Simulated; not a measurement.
# Au2Cl3: one candidate structure

Aim: relax Au2Cl3 from this start, A-type sesquioxide type (P-3m1, No. 164), and see where it ends.

Computed with an electronic-structure code (DFT PBE, scalar-relativistic, plane waves, PAW, unless a step's input says otherwise).

1 further run of the same task is left out (set aside as unsound or not needed).

## Step 1: Starting point

Symmetry: P-3m1, No. 164, trigonal system. The conventional cell has a = 4.364 Å, b = 4.364 Å, c = 6.790 Å, α = 90.00°, β = 90.00°, γ = 120.00°. Around Au (site symmetry 3m) lie 7 Cl at 2.63 to 3.02 Å. Cl (site symmetry -3m) has 6 Au at 3.02 Å as nearest neighbours. Cl (site symmetry 3m) has 4 Au at 2.63 to 2.72 Å as nearest neighbours.

Structure file:

```xyz
5
Lattice="4.3640 0.0000 0.0000 -2.1820 3.7793 0.0000 0.0000 0.0000 6.7897" Properties=species:S:1:pos:R:3 pbc="T T T"
Au    0.0000    2.5196    1.6635
Au    2.1820    1.2598    5.1262
Cl    0.0000    0.0000    0.0000
Cl    0.0000    2.5196    4.3793
Cl    2.1820    1.2598    2.4103
```

## Step 2: Probe: one point at the start

input.yaml reads:

```yaml
crystal:
  lattice:
    - [4.364002332, 0.0, 0.0]
    - [-2.182001166, 3.7793368817, 0.0]
    - [0.0, 0.0, 6.7896787551]
  atoms:
    - { symbol: Au, position: [0.3333333333, 0.6666666667, 0.245] }
    - { symbol: Au, position: [0.6666666667, 0.3333333333, 0.755] }
    - { symbol: Cl, position: [0.0, 0.0, 0.0] }
    - { symbol: Cl, position: [0.3333333333, 0.6666666667, 0.645] }
    - { symbol: Cl, position: [0.6666666667, 0.3333333333, 0.355] }
basis:
  ecutwfc: 420
kpoints:
  mp_grid: { grid: [6, 6, 4] }
hamiltonian:
  xc: pbe
scf:
  occupations: { method: gaussian, width: 0.1 }
  lower_state_search: "off"
output:
  forces: true
  stress: true
  eigenvalues: true
```

Command:

```
dft run input.yaml --threads 1 --pin off --max-ram 2560MiB --backend cpu --events-out ev --progress --plain --runs-dir out
```

The program printed, cut to the lines that bear on the results:

```text
Warning: RAYON_NUM_THREADS=1 ignored (pool sized by the plan → 1); use --threads N
[...]
Pseudopotentials: kind: paw
Pseudopotential: Au, paw, valence charge 19, recommended cutoff 420 eV (normal), Au.paw
Pseudopotential: Cl, paw, valence charge 7, recommended cutoff 420 eV (normal), Cl.paw
Functional definition: PBE
[...]
Crystal: 5 atoms, lattice volume = 111.982 Å³
Basis set: ecut = 420 eV, 2213 PW (Γ), exchange–correlation on 60×60×96 points (8 copies of the dense FFT grid, shifted against one another)
Bands: 36, of which v1, the nominal top of the filled ones, is band 30 counted from 1 (29 counted from 0)
Symmetry: 12 space group operations
Space group: P-3m1 (ITA 164), of the structure as read, at distance tolerance 4.8e-5 Å
[...]
SCF converged after 10 iterations
Free energy (F): -29536.256295 eV
[...]
E sigma→0 (E₀):  -29536.236168 eV
Entropy (-TS):   -0.040254 eV (-8.051 meV/atom)
Fermi energy:    7.490162 eV
[...]
--- Forces (eV/Å), atoms counted from 1 ---
  atom   1  Au     0.00000000    -0.00000000    -0.56684991
  atom   2  Au     0.00000000     0.00000000     0.56684991
  atom   3  Cl     0.00000000    -0.00000000     0.00000000
  atom   4  Cl     0.00000000    -0.00000000     1.08933583
  atom   5  Cl     0.00000000     0.00000000    -1.08933583
[...]
--- Stress (GPa, compression-positive) ---
       -1.297787       0.000000      -0.000000
        0.000000      -1.297787      -0.000000
        0.000000      -0.000000       5.415823
  P = ⅓ Tr σ = 0.9401 GPa (9.401 kbar)
--- Band table (eV; the first three rows and the last of 24) ---
[...]
```

Run time: 5.7 s. Hardware: 1 thread of Arm Neoverse V2, shared host; peak memory 0.37 GiB.

The probe gives pressure 0.9 GPa, largest force 1.09 eV/Å, gap on this mesh none (metal). Stress or forces are large, so a loose relaxation on a coarse mesh comes first.

## Step 3: A loose first relaxation

Changes to input.yaml since step 2:

```diff
@@ -24 +24,6 @@
   eigenvalues: true
+relax:
+  adjacent_minimum: "off"
+  f_tol: 0.04
+  max_steps: 70
+  cell: { stress_tol: 0.4 }
```

Command:

```
dft run input.yaml --threads 1 --pin off --max-ram 2560MiB --backend cpu --events-out ev --progress --plain --runs-dir out
```

The program printed:

```text
Warning: RAYON_NUM_THREADS=1 ignored (pool sized by the plan → 1); use --threads N
Engine: dft, aarch64-unknown-linux-gnu
[... 4 set-up lines as earlier in the session ...]
  parameter kappa = 0.804
  parameter beta = 0.06672455060314922
  exchange = pbe_x(kappa = kappa, mu = beta*pi^2/3)
  correlation = pbe_c(beta = beta)
Crystal: 5 atoms, lattice volume = 111.982 Å³
Basis set: ecut = 420 eV, 2213 PW (Γ), exchange–correlation on 60×60×96 points (8 copies of the dense FFT grid, shifted against one another)
Bands: 36, of which v1, the nominal top of the filled ones, is band 30 counted from 1 (29 counted from 0)
[... 2 set-up lines as earlier in the session ...]
k-points: 24 of 144
Non-local potential: Au, projectors of the file, l = 0: 3, l = 1: 2, l = 2: 2, l = 3: 1
Non-local potential: Cl, projectors of the file, l = 0: 2, l = 1: 2, l = 2: 2
PAW form: soft (Blöchl's): semilocal exchange-correlation on the pseudo side does not see the compensation charge
PAW one-centre angular grid: Au, 590 points (default); XC on 64 Gauss nodes
PAW one-centre angular grid: Cl, 110 points (default); XC on 64 Gauss nodes
Initial density: superposition of atomic densities (neutral atoms: chi_scale 0, normalization atom), corrected by the library's trained network
Initial wavefunctions: pseudopotential atomic-orbital guess
Functional: x = pbe(κ = 0.804, μ = 0.2195149727645171), c = pbe(β = 0.06672455060314922)
SCF iter   1: F=—  HF=-29536.264878 eV  |F-HF|=—  |Δ(HF+E_count)|=         —  Δρ=6.20e-3  dr2=3.38e-2  ethr=1.77e-3  ⟨swp⟩=6.5  Hψ=3471  notcnv=0
preconditioner: auto → LDOS  [metal: Δε(μ)=0.008 eV  Ē_g=9.735 eV  σ=0.100 eV  W_gap=0.05  n_scr=22 (ndim 8)  ℏωp=23.0 eV  f_vac=0.057  D(μ)=7.29/eV (n_scr^D=84)  β→1.0]
SCF iter   2: F=—  HF=-29536.261022 eV  |F-HF|=—  |Δ(HF+E_count)|=   3.86e-3  Δρ=2.96e-3  dr2=2.03e-2  ethr=5.73e-5  ⟨swp⟩=2.0  Hψ=1608  notcnv=0  defer=12
SCF iter   3: F=—  HF=-29536.257547 eV  |F-HF|=—  |Δ(HF+E_count)|=   3.47e-3  Δρ=1.57e-3  dr2=4.81e-3  ethr=3.43e-5  ⟨swp⟩=2.0  Hψ=1272  notcnv=0  defer=12
SCF iter   4: F=—  HF=-29536.256923 eV  |F-HF|=—  |Δ(HF+E_count)|=   6.24e-4  Δρ=1.07e-3  dr2=2.69e-3  ethr=8.15e-6  ⟨swp⟩=2.3  Hψ=1278  notcnv=0  defer=12
SCF iter   5: F=—  HF=-29536.256371 eV  |F-HF|=—  |Δ(HF+E_count)|=   5.52e-4  Δρ=4.27e-4  dr2=3.57e-4  ethr=4.55e-6  ⟨swp⟩=2.3  Hψ=1139  notcnv=0  defer=12
SCF iter   6: F=—  HF=-29536.256277 eV  |F-HF|=—  |Δ(HF+E_count)|=   9.34e-5  Δρ=1.61e-4  dr2=4.68e-5  ethr=6.06e-7  ⟨swp⟩=2.1  Hψ=1267  notcnv=0  defer=12
SCF iter   7: F=—  HF=-29536.256299 eV  |F-HF|=—  |Δ(HF+E_count)|=   2.18e-5  Δρ=8.78e-5  dr2=2.20e-5  ethr=7.92e-8  ⟨swp⟩=2.2  Hψ=1341  notcnv=0  defer=12
SCF iter   8: F=—  HF=-29536.256296 eV  |F-HF|=—  |Δ(HF+E_count)|=   2.66e-6  Δρ=4.99e-5  dr2=7.93e-6  ethr=3.73e-8  ⟨swp⟩=1.0  Hψ=829  notcnv=0  defer=12
SCF iter   9: F=—  HF=-29536.256295 eV  |F-HF|=—  |Δ(HF+E_count)|=   1.51e-6  Δρ=1.62e-5  dr2=4.73e-7  ethr=1.34e-8  ⟨swp⟩=2.3  Hψ=1102  notcnv=0  defer=12
SCF iter  10: F=-29536.256295 eV  HF=-29536.256295 eV  |F-HF|=2.53e-9  |Δ(HF+E_count)|=   2.97e-8  Δρ=2.96e-6  dr2=7.95e-9  ethr=1.69e-10  ⟨swp⟩=7.3  Hψ=4136  notcnv=0
SCF 1 converged in 10 iterations: F = -29536.256295 eV  dr2 = 7.95e-9
relax step   1: F+E_penalty+E_count = -29536.25629494 eV  Δ(F+E_penalty+E_count) = +0.000e0 eV  max|allowed force component| = 1.089e0 eV/Å  Δτ_max = 0.0000 Å  P = +0.940 GPa  Ω = 111.982 Å³  (10 SCF iters, dr2 threshold 1.00e-7 eV, accepted)
Crystal: 5 atoms, lattice volume = 114.325 Å³
Basis set: ecut = 420 eV, 2261 PW (Γ), exchange–correlation on 60×60×96 points (8 copies of the dense FFT grid, shifted against one another)
Initial density: handed on by an earlier stage of this run
Initial wavefunctions: those handed on with the density
iter 1 solved again at ethr=1.02e-4 eV; its pass at ethr=3.10e-3 eV (dr2=6.01e-2 eV) is discarded
SCF iter   1: F=—  HF=-29536.646388 eV  |F-HF|=—  |Δ(HF+E_count)|=         —  Δρ=9.37e-3  dr2=6.04e-2  ethr=1.02e-4  ⟨swp⟩=1.0  Hψ=4792  notcnv=0
preconditioner: auto → LDOS  [metal: Δε(μ)=0.018 eV  Ē_g=9.688 eV  σ=0.100 eV  W_gap=0.10  n_scr=22 (ndim 8)  ℏωp=22.8 eV  f_vac=0.069  D(μ)=4.57/eV (n_scr^D=34)  β→1.0]
SCF iter   2: F=—  HF=-29536.640139 eV  |F-HF|=—  |Δ(HF+E_count)|=   6.25e-3  Δρ=3.92e-3  dr2=3.23e-2  ethr=1.02e-4  ⟨swp⟩=2.0  Hψ=1536  notcnv=0
SCF iter   3: F=—  HF=-29536.631479 eV  |F-HF|=—  |Δ(HF+E_count)|=   8.66e-3  Δρ=1.22e-3  dr2=3.85e-3  ethr=5.48e-5  ⟨swp⟩=2.0  Hψ=1369  notcnv=0  defer=1
SCF iter   4: F=—  HF=-29536.630451 eV  |F-HF|=—  |Δ(HF+E_count)|=   1.03e-3  Δρ=2.48e-4  dr2=6.79e-5  ethr=6.52e-6  ⟨swp⟩=2.0  Hψ=1306  notcnv=0  defer=1
SCF iter   5: F=—  HF=-29536.630437 eV  |F-HF|=—  |Δ(HF+E_count)|=   1.48e-5  Δρ=9.10e-5  dr2=1.26e-5  ethr=1.15e-7  ⟨swp⟩=2.0  Hψ=1316  notcnv=0  defer=1
SCF iter   6: F=—  HF=-29536.630437 eV  |F-HF|=—  |Δ(HF+E_count)|=   2.25e-7  Δρ=4.56e-5  dr2=4.31e-6  ethr=2.14e-8  ⟨swp⟩=2.0  Hψ=1301  notcnv=0  defer=1
SCF iter   7: F=-29536.630436 eV  HF=-29536.630436 eV  |F-HF|=3.41e-7  |Δ(HF+E_count)|=   8.78e-7  Δρ=1.49e-5  dr2=4.06e-7  ethr=8.47e-10  ⟨swp⟩=3.3  Hψ=3221  notcnv=0
the search or the solves at the SCF's close seem to have found levels that the self-consistency loop had missed (the run counts 1). By its estimate they hold under 1e-12 electrons; where the run keeps them, the occupations were computed again with them
SCF 2 converged in 7 iterations: F = -29536.630436 eV  dr2 = 4.06e-7
relax step   2: F+E_penalty+E_count = -29536.63043568 eV  Δ(F+E_penalty+E_count) = -3.741e-1 eV  max|allowed force component| = 4.158e-1 eV/Å  Δτ_max = 0.1977 Å  P = -0.655 GPa  Ω = 114.325 Å³  energy of the carried Pulay correction = -2.888e-4 eV  (7 SCF iters, dr2 threshold 5.00e-7 eV, accepted)
Crystal: 5 atoms, lattice volume = 113.854 Å³
Basis set: ecut = 420 eV, 2227 PW (Γ), exchange–correlation on 60×60×96 points (8 copies of the dense FFT grid, shifted against one another)
iter 1 solved again at ethr=1.03e-5 eV; its pass at ethr=3.10e-3 eV (dr2=6.08e-3 eV) is discarded
SCF iter   1: F=—  HF=-29536.869656 eV  |F-HF|=—  |Δ(HF+E_count)|=         —  Δρ=3.64e-3  dr2=6.21e-3  ethr=1.03e-5  ⟨swp⟩=2.2  Hψ=4841  notcnv=0
preconditioner: auto → LDOS  [metal: Δε(μ)=0.031 eV  Ē_g=9.861 eV  σ=0.100 eV  W_gap=0.17  n_scr=34 (ndim 8)  ℏωp=22.8 eV  f_vac=0.072  D(μ)=3.22/eV (n_scr^D=22)  β→1.0]
SCF iter   2: F=—  HF=-29536.870047 eV  |F-HF|=—  |Δ(HF+E_count)|=   3.91e-4  Δρ=9.61e-4  dr2=1.89e-3  ethr=1.03e-5  ⟨swp⟩=2.0  Hψ=1334  notcnv=0
SCF iter   3: F=—  HF=-29536.869710 eV  |F-HF|=—  |Δ(HF+E_count)|=   3.37e-4  Δρ=5.33e-4  dr2=7.16e-4  ethr=3.21e-6  ⟨swp⟩=2.1  Hψ=1334  notcnv=0
SCF iter   4: F=—  HF=-29536.869536 eV  |F-HF|=—  |Δ(HF+E_count)|=   1.73e-4  Δρ=2.20e-4  dr2=8.29e-5  ethr=1.21e-6  ⟨swp⟩=2.0  Hψ=1285  notcnv=0
SCF iter   5: F=—  HF=-29536.869497 eV  |F-HF|=—  |Δ(HF+E_count)|=   3.95e-5  Δρ=1.07e-4  dr2=2.35e-5  ethr=1.41e-7  ⟨swp⟩=2.5  Hψ=1295  notcnv=0
SCF iter   6: F=—  HF=-29536.869492 eV  |F-HF|=—  |Δ(HF+E_count)|=   4.80e-6  Δρ=4.08e-5  dr2=3.22e-6  ethr=3.98e-8  ⟨swp⟩=2.5  Hψ=1209  notcnv=0
SCF iter   7: F=-29536.869491 eV  HF=-29536.869491 eV  |F-HF|=9.84e-9  |Δ(HF+E_count)|=   7.85e-7  Δρ=4.32e-6  dr2=2.61e-8  ethr=8.47e-10  ⟨swp⟩=3.0  Hψ=3243  notcnv=0
SCF 3 converged in 7 iterations: F = -29536.869491 eV  dr2 = 2.61e-8
relax step   3: F+E_penalty+E_count = -29536.86949139 eV  Δ(F+E_penalty+E_count) = -2.391e-1 eV  max|allowed force component| = 3.498e-1 eV/Å  Δτ_max = 0.0734 Å  P = +0.204 GPa  Ω = 113.854 Å³  energy of the carried Pulay correction = -2.312e-4 eV  (7 SCF iters, dr2 threshold 5.00e-7 eV, accepted)
[... from here on, the SCF cycles and remarks between the steps are left out ...]
relax step   4: F+E_penalty+E_count = -29537.02505673 eV  Δ(F+E_penalty+E_count) = -1.556e-1 eV  max|allowed force component| = 2.014e-1 eV/Å  Δτ_max = 0.0899 Å  P = +0.742 GPa  Ω = 113.892 Å³  energy of the carried Pulay correction = -2.358e-4 eV  (7 SCF iters, dr2 threshold 5.00e-7 eV, accepted)
relax step   5: F+E_penalty+E_count = -29537.09377908 eV  Δ(F+E_penalty+E_count) = -6.872e-2 eV  max|allowed force component| = 1.099e-1 eV/Å  Δτ_max = 0.0908 Å  P = +0.327 GPa  Ω = 115.414 Å³  energy of the carried Pulay correction = -4.210e-4 eV  (7 SCF iters, dr2 threshold 5.00e-7 eV, accepted)
relax step   6: F+E_penalty+E_count = -29537.10413659 eV  Δ(F+E_penalty+E_count) = -1.036e-2 eV  max|allowed force component| = 5.455e-2 eV/Å  Δτ_max = 0.0235 Å  P = +0.397 GPa  Ω = 116.357 Å³  energy of the carried Pulay correction = -5.345e-4 eV  (5 SCF iters, dr2 threshold 5.00e-7 eV, accepted)
relax step   7: F+E_penalty+E_count = -29537.10803730 eV  Δ(F+E_penalty+E_count) = -3.901e-3 eV  max|allowed force component| = 1.348e-2 eV/Å  Δτ_max = 0.0436 Å  P = +0.037 GPa  Ω = 118.363 Å³  energy of the carried Pulay correction = -7.729e-4 eV  (6 SCF iters, dr2 threshold 4.19e-7 eV, accepted)
relax step   8: F+E_penalty+E_count = -29537.13319637 eV  Δ(F+E_penalty+E_count) = -2.516e-2 eV  max|allowed force component| = 1.467e-2 eV/Å  Δτ_max = 0.0000 Å  P = +0.427 GPa  Ω = 118.363 Å³  stress off target by 1.25e0 GPa  SCF on the basis re-selected at this cell (its energy is not comparable with the rows above)  (7 SCF iters)
relax step   9: F+E_penalty+E_count = -29537.15396823 eV  Δ(F+E_penalty+E_count) = -2.077e-2 eV  max|allowed force component| = 3.521e-2 eV/Å  Δτ_max = 0.0127 Å  P = +0.081 GPa  Ω = 120.926 Å³  energy of the carried Pulay correction = -2.943e-4 eV  (5 SCF iters, dr2 threshold 5.00e-7 eV, accepted)
relax step  10: F+E_penalty+E_count = -29537.16608774 eV  Δ(F+E_penalty+E_count) = -1.212e-2 eV  max|allowed force component| = 9.575e-3 eV/Å  Δτ_max = 0.0521 Å  P = +0.258 GPa  Ω = 124.050 Å³  energy of the carried Pulay correction = -6.971e-4 eV  (5 SCF iters, dr2 threshold 5.00e-7 eV, accepted)
relax step  11: F+E_penalty+E_count = -29537.16855893 eV  Δ(F+E_penalty+E_count) = -2.471e-3 eV  max|allowed force component| = 2.019e-2 eV/Å  Δτ_max = 0.0324 Å  P = -0.028 GPa  Ω = 126.729 Å³  energy of the carried Pulay correction = -1.104e-3 eV  (7 SCF iters, accepted)
relax step  12: F+E_penalty+E_count = -29537.16895283 eV  Δ(F+E_penalty+E_count) = -3.939e-4 eV  max|allowed force component| = 5.405e-3 eV/Å  Δτ_max = 0.0229 Å  P = -0.007 GPa  Ω = 127.917 Å³  energy of the carried Pulay correction = -1.298e-3 eV  (7 SCF iters, accepted)
iter 1 solved again at ethr=2.82e-7 eV; its pass at ethr=3.10e-3 eV (dr2=1.66e-4 eV) is discarded
SCF iter   1: F=—  HF=-29537.147908 eV  |F-HF|=—  |Δ(HF+E_count)|=         —  Δρ=9.71e-4  dr2=5.64e-5  ethr=2.82e-7  ⟨swp⟩=3.1  Hψ=5613  notcnv=0
preconditioner: auto → LDOS  [insulator: Δε(μ)=0.167 eV  Ē_g=9.881 eV  σ=0.100 eV  W_gap=0.52  n_scr=36 (ndim 8)  ℏωp=21.5 eV  f_vac=0.181  D(μ)=1.58/eV (n_scr^D=4)  ε∞_Penn≈5.7  β→1.0]
SCF iter   2: F=—  HF=-29537.170894 eV  |F-HF|=—  |Δ(HF+E_count)|=   2.30e-2  Δρ=1.04e-4  dr2=7.62e-5  ethr=9.56e-8  ⟨swp⟩=3.0  Hψ=1913  notcnv=0
SCF iter   3: F=—  HF=-29537.170897 eV  |F-HF|=—  |Δ(HF+E_count)|=   2.73e-6  Δρ=6.88e-5  dr2=1.12e-5  ethr=9.56e-8  ⟨swp⟩=2.0  Hψ=1303  notcnv=0
SCF iter   4: F=—  HF=-29537.170896 eV  |F-HF|=—  |Δ(HF+E_count)|=   7.62e-7  Δρ=2.66e-5  dr2=2.12e-6  ethr=1.90e-8  ⟨swp⟩=2.0  Hψ=1303  notcnv=0
SCF iter   5: F=—  HF=-29537.170905 eV  |F-HF|=—  |Δ(HF+E_count)|=   9.65e-6  Δρ=8.47e-6  dr2=1.85e-7  ethr=3.59e-9  ⟨swp⟩=2.0  Hψ=1302  notcnv=0
SCF iter   6: F=-29537.170906 eV  HF=-29537.170906 eV  |F-HF|=3.36e-9  |Δ(HF+E_count)|=   2.05e-7  Δρ=1.32e-6  dr2=1.74e-9  ethr=5.42e-12  ⟨swp⟩=4.4  Hψ=3939  notcnv=0
the search or the solves at the SCF's close seem to have found levels that the self-consistency loop had missed (the run counts 1). By its estimate they hold under 1e-12 electrons; where the run keeps them, the occupations were computed again with them
SCF 13 converged in 6 iterations: F = -29537.170906 eV  dr2 = 1.74e-9
relax step  13: F+E_penalty+E_count = -29537.17090563 eV  Δ(F+E_penalty+E_count) = -1.953e-3 eV  max|allowed force component| = 5.710e-3 eV/Å  Δτ_max = 0.0000 Å  P = +0.008 GPa  Ω = 127.917 Å³  stress off target by 4.65e-2 GPa  SCF on the basis re-selected at this cell (its energy is not comparable with the rows above)  (6 SCF iters)
basis re-selected at this cell: Δ(F+E_penalty+E_count) = -1.953e-3 eV, ΔP = +0.015 GPa vs the last step (what re-selecting the basis moved, of the pressure what is left beyond the Pulay correction that the steps carried, after the strain that the cell walked since its last selection, with what the two solves' SCF thresholds leave and, on support functions, any second-order correction that the steps lacked; it is no measure of the basis error at this ecutwfc). This SCF's stress stands 4.65e-2 GPa from its target on what of the cell is left free (relax.cell.stress_tol is 4.00e-1 GPa) and its largest allowed force component is 5.71e-3 eV/Å (relax.f_tol is 4.00e-2 eV/Å): within both
SCF converged after 6 iterations
Free energy (F): -29537.170906 eV
Harris-Foulkes:  -29537.170906 eV  (|F-HF|=3.36e-9)
Internal energy: -29537.162987 eV  (E = F + TS)
E sigma→0 (E₀):  -29537.166946 eV
Entropy (-TS):   -0.007919 eV (-1.584 meV/atom)
Fermi energy:    5.978365 eV
--- Per-component energies (eV) ---
  E_band       = -925.588789
  E_kinetic    = 1688.395515
  E_local      = -8051.233383  (includes V_loc(G=0)·N_el)
  E_nonlocal   = 239.842806
  E_hartree    = 3411.312309
  E_xc         = -771.314081
  E_vxc        = -908.260187  (∫ρ·V_xc dr)
  E_paw        = -21393.525901  (= ΣΔE_a)
  E_vpaw       = -716.962310  (= ΣTr[D̂ρ^β])
  E_aug_tail   = 0.003094  (compensation charges beyond the density's cutoff)
  E_ewald      = -4660.643347
  E_smearing   = -0.007919  (= −TS)
  E_closure    = -0.000000  (closes the sum)
  Σ components = -29537.170906   (vs F -29537.170906, Δ=0.00e0)
--- Forces (eV/Å), atoms counted from 1 ---
  atom   1  Au     0.00000000     0.00000000     0.00089336
  atom   2  Au    -0.00000000    -0.00000000    -0.00089336
  atom   3  Cl    -0.00000000    -0.00000000     0.00000000
  atom   4  Cl    -0.00000000    -0.00000000     0.00571019
  atom   5  Cl    -0.00000000     0.00000000    -0.00571019
  max |Σ_I F_I| component: 3.70e-17 eV/Å
--- Stress (GPa, compression-positive) ---
       -0.010884      -0.000000      -0.000000
       -0.000000      -0.010884       0.000000
       -0.000000       0.000000       0.046519
  P = ⅓ Tr σ = 0.0083 GPa (0.083 kbar)
--- Band table (eV; the first three rows and the last of 24) ---
  k-point 0: bands = ["-97.9876", "-97.9876", "-49.5022", "-49.5022", "-49.5020", "-49.5020", "-49.4373", "-49.4361", "-9.5329", "-9.0875", "-8.7926", "0.8684", "0.9555", "0.9555", "1.3605", "1.3605", "1.8439", "3.2249", "3.2249", "3.2973", "3.2973", "3.4705", "3.6392", "3.6392", "4.0272", "4.7248", "5.6238", "5.6238", "6.3108", "6.3108", "7.1151", "9.0222", "10.5414", "13.2602", "13.2602", "13.8047"]
  k-point 1: bands = ["-97.9876", "-97.9876", "-49.5022", "-49.5022", "-49.5020", "-49.5020", "-49.4373", "-49.4361", "-9.5257", "-9.1086", "-8.7782", "0.8096", "0.9518", "0.9518", "1.3665", "1.3665", "1.9760", "3.2232", "3.2232", "3.2979", "3.2979", "3.3918", "3.6338", "3.6338", "4.0303", "4.6633", "5.6354", "5.6354", "6.3044", "6.3044", "7.3132", "8.8588", "10.5238", "13.2152", "13.2152", "13.5407"]
  k-point 2: bands = ["-97.9876", "-97.9876", "-49.5022", "-49.5022", "-49.5020", "-49.5020", "-49.4373", "-49.4361", "-9.5180", "-9.1288", "-8.7652", "0.7595", "0.9481", "0.9481", "1.3723", "1.3723", "2.1132", "3.2216", "3.2216", "3.2981", "3.2984", "3.2984", "3.6285", "3.6285", "4.0302", "4.6121", "5.6472", "5.6472", "6.2977", "6.2977", "7.5500", "8.6516", "10.5060", "13.1737", "13.1737", "13.3961"]
  k-point 23: bands = ["-97.9876", "-97.9876", "-49.5034", "-49.5034", "-49.5034", "-49.5030", "-49.4365", "-49.4365", "-9.0196", "-8.8853", "-8.8853", "0.7469", "0.7469", "1.3654", "1.4198", "1.6523", "1.9266", "1.9266", "2.5457", "2.5457", "3.3503", "3.6482", "3.6482", "3.8248", "4.2205", "4.2205", "4.8713", "4.9177", "4.9177", "5.9856", "9.4171", "9.4171", "13.2539", "13.2539", "13.4872", "14.0121"]
--- Relaxed structure (11 steps of the walk, 11 accepted, 2 SCFs on fresh bases) ---
  F+E_penalty+E_count = -29537.17090563 eV   max|allowed force component| = 5.710e-3 eV/Å   (the final SCF, on the basis selected at the relaxed cell)
  cell:  # Å, volume = 127.9172 Å³
    - [4.064595702254205, -9.299813775813384e-34, 0.0]
    - [-2.0322978511271024, 3.5200431342651908, -1.6107749960637737e-33]
    - [0.0, -2.893799921091056e-33, 8.940538874867068]
  atoms:
    - { symbol: Au, position: [0.3333333333333333, 0.6666666666666666, 0.1807932566618089] }
    - { symbol: Au, position: [0.6666666666666666, 0.3333333333333333, 0.8192067433381913] }
    - { symbol: Cl, position: [-2.134406926437905e-34, -5.180879180890671e-34, 1.0219767612267588e-19] }
    - { symbol: Cl, position: [0.3333333333333333, 0.6666666666666666, 0.7027140766410452] }
    - { symbol: Cl, position: [0.6666666666666666, 0.3333333333333333, 0.2972859233589549] }
```

Wall time 68 s (1 thread of Arm Neoverse V2, shared host); peak memory 0.41 GiB.

The steps of the relaxation:

```csv
step,E - E(step 1) (eV/cell),largest force component (eV/Å),pressure (GPa),volume (Å³)
1,0.0000,1.0893,0.94,111.98
2,-0.3741,0.4158,-0.66,114.33
3,-0.6132,0.3498,0.20,113.85
4,-0.7688,0.2014,0.74,113.89
5,-0.8375,0.1099,0.33,115.41
6,-0.8478,0.0546,0.40,116.36
7,-0.8517,0.0135,0.04,118.36
8,-0.8769,0.0147,0.43,118.36
9,-0.8977,0.0352,0.08,120.93
10,-0.9098,0.0096,0.26,124.05
11,-0.9123,0.0202,-0.03,126.73
12,-0.9127,0.0054,-0.01,127.92
13,-0.9146,0.0057,0.01,127.92
```

Step 1 is the start. Steps 8, 13 each repeat the geometry before them on a plane-wave basis chosen anew, so the energy can jump there without any move.

|  | before | after | change |
| --- | --- | --- | --- |
| a (Å) | 4.364 | 4.065 | -6.9 % |
| b (Å) | 4.364 | 4.065 | -6.9 % |
| c (Å) | 6.790 | 8.941 | +31.7 % |
| volume (Å³/atom) | 22.40 | 25.58 | +14.2 % |
| shortest distance (Å) | 2.628 | 2.567 | -2.3 % |
| space group (0.01 Å) | P-3m1 | P-3m1 | same |

The end holds layers, chains or molecules that no bond joins, and this functional has no dispersion term, so the space between them comes out too large.

Forces and stress were held to the start's 12 operations: a distortion of lower symmetry was not tested.

[end of part 1 of 2]
